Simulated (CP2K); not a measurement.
# SnNH4Cl (SMILES [NH2][SnH2][Cl]): revPBE-D3(BJ)/TZV2P-MOLOPT-PBE-GTH (core potential)

What is the energy change on altering one bond length of SnNH4Cl at revPBE-D3(BJ)/TZV2P-MOLOPT-PBE-GTH (core potential)? 

The calculation is run with CP2K 2026.2.

3 further runs of the same task are left out: 2 that didn't finish, 1 set aside as unsound or not needed.

## Step 1: The molecule

SnNH4Cl: 7 atoms, total charge 0, spin state singlet. As SMILES, `[NH2][SnH2][Cl]`. The coordinates come from a PBE0-D4/def2-TZVP relaxation. This is one conformer, not always the lowest.

Bond lengths: N1–Sn2 2.002 Å, Sn2–Cl3 2.335 Å, N1–H4 1.009 Å, N1–H5 1.009 Å, Sn2–H6 1.700 Å, Sn2–H7 1.700 Å. Angles: N1–Sn2–Cl3 106.6°, N1–Sn2–H6 110.9°, N1–Sn2–H7 110.9°, Cl3–Sn2–H6 105.3°, Cl3–Sn2–H7 105.3°, Sn2–N1–H4 116.4°, Sn2–N1–H5 116.4°, H6–Sn2–H7 117.0°, H4–N1–H5 109.9°.

## Step 2: The energy at revPBE-D3(BJ)/TZV2P-MOLOPT-PBE-GTH (core potential)

Contents of gas.inp:

```
&GLOBAL
   PROJECT gas
   RUN_TYPE ENERGY
   PRINT_LEVEL MEDIUM
&END

&FORCE_EVAL
   METHOD QS
   &DFT
      BASIS_SET_FILE_NAME BASIS_MOLOPT_UZH
      POTENTIAL_FILE_NAME POTENTIAL_UZH
      CHARGE 0
      MULTIPLICITY 1
      ! Quickstep
      &QS
         METHOD GPW
         EPS_DEFAULT 1.0E-10
      &END
      ! real-space grids
      &MGRID
         CUTOFF 400
         REL_CUTOFF 50
         NGRIDS 4
      &END
      ! no periodic images
      &POISSON
         PERIODIC NONE
         POISSON_SOLVER MULTIPOLE
      &END
      &SCF
         SCF_GUESS ATOMIC
         EPS_SCF 1.0E-06
         MAX_SCF 150
         ADDED_MOS 10
         &DIAGONALIZATION
            ALGORITHM STANDARD
         &END
         &MIXING
            METHOD BROYDEN_MIXING
            ALPHA 0.3
            NBUFFER 8
         &END
      &END
      &XC
         &XC_FUNCTIONAL
            &PBE
               PARAMETRIZATION REVPBE
            &END
         &END
         &VDW_POTENTIAL
            POTENTIAL_TYPE PAIR_POTENTIAL
            &PAIR_POTENTIAL
               TYPE DFTD3(BJ)
               PARAMETER_FILE_NAME dftd3.dat
               REFERENCE_FUNCTIONAL revPBE
               R_CUTOFF 15
            &END
         &END
      &END
      &PRINT
         &MOMENTS
            PERIODIC F
            REFERENCE COM
            MAX_MOMENT 1
         &END
         &MO ON
            ENERGIES T
            OCCUPATION_NUMBERS T
            NDIGITS 6
            &EACH
               QS_SCF 0
            &END
            ADD_LAST NUMERIC
         &END
         &HIRSHFELD OFF
         &END
      &END
   &END
   &SUBSYS
      &CELL
         ABC [angstrom] 10.8 10.1 10.6
         PERIODIC NONE
      &END
      &COORD
         UNIT bohr
         N     -1.8383256    -0.0379835    -1.5782993
         Sn     1.0625930     0.0782347     0.8486760
         Cl     1.5994642    -4.0317307     2.3640474
         H     -3.4081211     0.9174620    -1.0705298
         H     -1.4293888     0.3121828    -3.4071762
         H      0.3265447     1.8458845     3.4290970
         H      3.8028849     0.7876378    -0.6721756
      &END
      &TOPOLOGY
         &CENTER_COORDINATES
         &END
      &END
      &KIND N
         BASIS_SET TZV2P-MOLOPT-PBE-GTH-q5
         POTENTIAL GTH-PBE-q5
      &END
      &KIND Sn
         BASIS_SET TZV2P-MOLOPT-PBE-GTH-q14
         POTENTIAL GTH-PBE-q14
      &END
      &KIND Cl
         BASIS_SET TZV2P-MOLOPT-PBE-GTH-q7
         POTENTIAL GTH-PBE-q7
      &END
      &KIND H
         BASIS_SET TZV2P-MOLOPT-PBE-GTH-q1
         POTENTIAL GTH-PBE-q1
      &END
   &END
&END
```

Command:

```sh
$ OMP_NUM_THREADS=1 cp2k.psmp -i gas.inp > gas.out 2>&1
```

What it wrote, shortened:

```text
CP2K| version string:                                       CP2K version 2026.2
[...]
 GLOBAL| Method name                                                        CP2K
[...]
 GLOBAL| Run type                                                         ENERGY
[...]
 DFT| Spin restricted Kohn-Sham (RKS) calculation                            RKS
 DFT| Multiplicity                                                             1
[...]
 DFT| Charge                                                                   0
[...]
 FUNCTIONAL| PBE:
[...]
 QS| Method:                                                                 GPW
[...]
 QS| Density cutoff [a.u.]:                                                200.0
[...]
 QS| Relative density cutoff [a.u.]:                                        25.0
[...]
                             - Atoms:                                          7
[...]
                             - Spherical basis functions:                    155
[...]
 Number of electrons:                                                         30
[...]
     1 NoMix/Diag. 0.30E+00    1.3     1.21719377       -94.6192810557 -9.46E+01
[...]
    23 Broy./Diag. 0.30E+00    1.7     0.00000058       -94.9188123273 -1.31E-06
  *** SCF run converged in    23 steps ***
[...]
  Overlap energy of the core charge distribution:               0.00000027223936
  Self energy of the core charge distribution:               -171.53035431707650
  Core Hamiltonian energy:                                     48.96037923039231
  Hartree energy:                                              42.84331510523322
  Exchange-correlation energy:                                -15.18059906779699
  Dispersion energy:                                           -0.01155355030319
  Total energy:                                               -94.91881232731180
[...]
                     Mulliken Population Analysis
 #  Atom  Element  Kind  Atomic population                           Net charge
       1     N        1          5.420836                             -0.420836
       2     Sn       2         13.116569                              0.883431
       3     Cl       3          7.422573                             -0.422573
       4     H        4          0.920364                              0.079636
       5     H        4          0.920589                              0.079411
       6     H        4          1.099687                             -0.099687
       7     H        4          1.099382                             -0.099382
 # Total charge                             30.000000                 -0.000000
[...]
  Dipole moment [Debye]
    X= -0.4904069E+00 Y=  0.3205003E+01 Z= -0.1250755E+01  Total=      3.4751881
 ENERGY| Total FORCE_EVAL ( QS ) energy [hartree]            -94.918812327311798
[...]
```

Run time: 38 s. Hardware: 1 thread of Arm Neoverse V2, shared host; peak memory 1.6 GiB.

## Step 3: The distorted shape, same level

Contents of gas.inp:

```
&GLOBAL
 PROJECT_NAME gas
 RUN_TYPE ENERGY
 PRINT_LEVEL MEDIUM
&END GLOBAL
&FORCE_EVAL
 METHOD QUICKSTEP
 &DFT
  BASIS_SET_FILE_NAME BASIS_MOLOPT_UZH
  POTENTIAL_FILE_NAME POTENTIAL_UZH
  &QS
   METHOD GPW
   EPS_DEFAULT 1.0E-10
  &END QS
  # real-space grids
  &MGRID
   CUTOFF 400
   REL_CUTOFF 50
   NGRIDS 4
  &END MGRID
  # isolated system
  &POISSON
   PERIODIC NONE
   POISSON_SOLVER MULTIPOLE
  &END POISSON
  # self-consistent field
  &SCF
   SCF_GUESS ATOMIC
   EPS_SCF 1.0E-06
   MAX_SCF 40
   &OT
    MINIMIZER DIIS
    PRECONDITIONER FULL_SINGLE_INVERSE
   &END OT
   &OUTER_SCF
    EPS_SCF 1.0E-06
    MAX_SCF 5
   &END OUTER_SCF
  &END SCF
  # exchange and correlation
  &XC
   &XC_FUNCTIONAL
    &PBE
     PARAMETRIZATION REVPBE
    &END PBE
   &END XC_FUNCTIONAL
   &VDW_POTENTIAL
    POTENTIAL_TYPE PAIR_POTENTIAL
    &PAIR_POTENTIAL
     TYPE DFTD3(BJ)
     PARAMETER_FILE_NAME dftd3.dat
     REFERENCE_FUNCTIONAL revPBE
     R_CUTOFF 15
    &END PAIR_POTENTIAL
   &END VDW_POTENTIAL
  &END XC
  &PRINT
   &MOMENTS
    PERIODIC F
    REFERENCE COM
    MAX_MOMENT 1
   &END MOMENTS
   &MO_CUBES
    NLUMO 5
    NHOMO -1
    WRITE_CUBE F
   &END MO_CUBES
   &HIRSHFELD OFF
   &END HIRSHFELD
  &END PRINT
 &END DFT
 # atoms, cell and kinds
 &SUBSYS
  # vacuum box
  &CELL
   ABC 11.1 10.1 10.6
   PERIODIC NONE
  &END CELL
  &COORD
   SCALED T
   N    0.41417689   0.55527228   0.42066038
   Sn   0.55247419   0.56136139   0.54182075
   Cl   0.57806878   0.34602475   0.61747170
   H    0.31688617   0.62035050   0.45361472
   H    0.43367239   0.57361881   0.32935849
   H    0.51738410   0.65397525   0.67064151
   H    0.68311383   0.59852970   0.46589623
  &END COORD
  &KIND N
   BASIS_SET TZV2P-MOLOPT-PBE-GTH-q5
   POTENTIAL GTH-PBE-q5
  &END KIND
  &KIND Sn
   BASIS_SET TZV2P-MOLOPT-PBE-GTH-q14
   POTENTIAL GTH-PBE-q14
  &END KIND
  &KIND Cl
   BASIS_SET TZV2P-MOLOPT-PBE-GTH-q7
   POTENTIAL GTH-PBE-q7
  &END KIND
  &KIND H
   BASIS_SET TZV2P-MOLOPT-PBE-GTH-q1
   POTENTIAL GTH-PBE-q1
  &END KIND
 &END SUBSYS
&END FORCE_EVAL
```

Command:

```sh
$ OMP_NUM_THREADS=1 cp2k.psmp -i gas.inp > gas.out 2>&1
```

What it wrote, shortened:

```text
CP2K| version string:                                       CP2K version 2026.2
[...]
 GLOBAL| Method name                                                        CP2K
[...]
 GLOBAL| Run type                                                         ENERGY
[...]
 DFT| Spin restricted Kohn-Sham (RKS) calculation                            RKS
 DFT| Multiplicity                                                             1
[...]
 DFT| Charge                                                                   0
[...]
 FUNCTIONAL| PBE:
[...]
 QS| Method:                                                                 GPW
[...]
 QS| Density cutoff [a.u.]:                                                200.0
[...]
 QS| Relative density cutoff [a.u.]:                                        25.0
[...]
                             - Atoms:                                          7
[...]
                             - Spherical basis functions:                    155
[...]
 Number of electrons:                                                         30
[...]
     1 OT DIIS     0.80E-01    1.3     0.15180620       -90.3630267106 -9.04E+01
[...]
     9 OT DIIS     0.80E-01    1.3     0.00000070       -94.8800398010 -6.71E-10
  *** SCF run converged in     9 steps ***
[...]
  Overlap energy of the core charge distribution:               0.00000016418874
  Self energy of the core charge distribution:               -171.53035431707650
  Core Hamiltonian energy:                                     48.68288122471553
  Hartree energy:                                              43.06145995788288
  Exchange-correlation energy:                                -15.08237144276959
  Dispersion energy:                                           -0.01165538792659
  Total energy:                                               -94.88003980098550
[...]
  Dipole moment [Debye]
    X= -0.5475870E+00 Y=  0.3196139E+01 Z= -0.1205006E+01  Total=      3.4593638
[...]
 HOMO - LUMO gap [eV] :    4.296761
 ENERGY| Total FORCE_EVAL ( QS ) energy [hartree]            -94.880039800985500
[...]
```

It took 67 s on 1 thread of Arm Neoverse V2, shared host; peak memory 0.89 GiB.

## Step 4: Results

Level: revPBE-D3(BJ)/TZV2P-MOLOPT-PBE-GTH (core potential).

```
                                                         quantity          value
                                        first shape: total energy   -94.91881 Eh
                                       first shape: dipole moment         3.48 D
                                         first shape: HOMO energy       -6.18 eV
                                         first shape: LUMO energy       -1.49 eV
                                       first shape: HOMO–LUMO gap        4.68 eV
                                   first shape: dispersion energy  -30.33 kJ/mol
                                    distorted shape: total energy   -94.88004 Eh
                                   distorted shape: dipole moment         3.46 D
                                     distorted shape: HOMO energy       -6.10 eV
                                     distorted shape: LUMO energy       -1.80 eV
                                   distorted shape: HOMO–LUMO gap        4.30 eV
                               distorted shape: dispersion energy  -30.60 kJ/mol
energy change with the N1–H4 bond stretched from 1.009 to 1.312 Å       1.055 eV
```

With the N1–H4 bond stretched from 1.009 to 1.312 Å the energy rises by 1.06 eV (102 kJ/mol). The first shape isn't relaxed at this level, so the change isn't measured from a minimum.
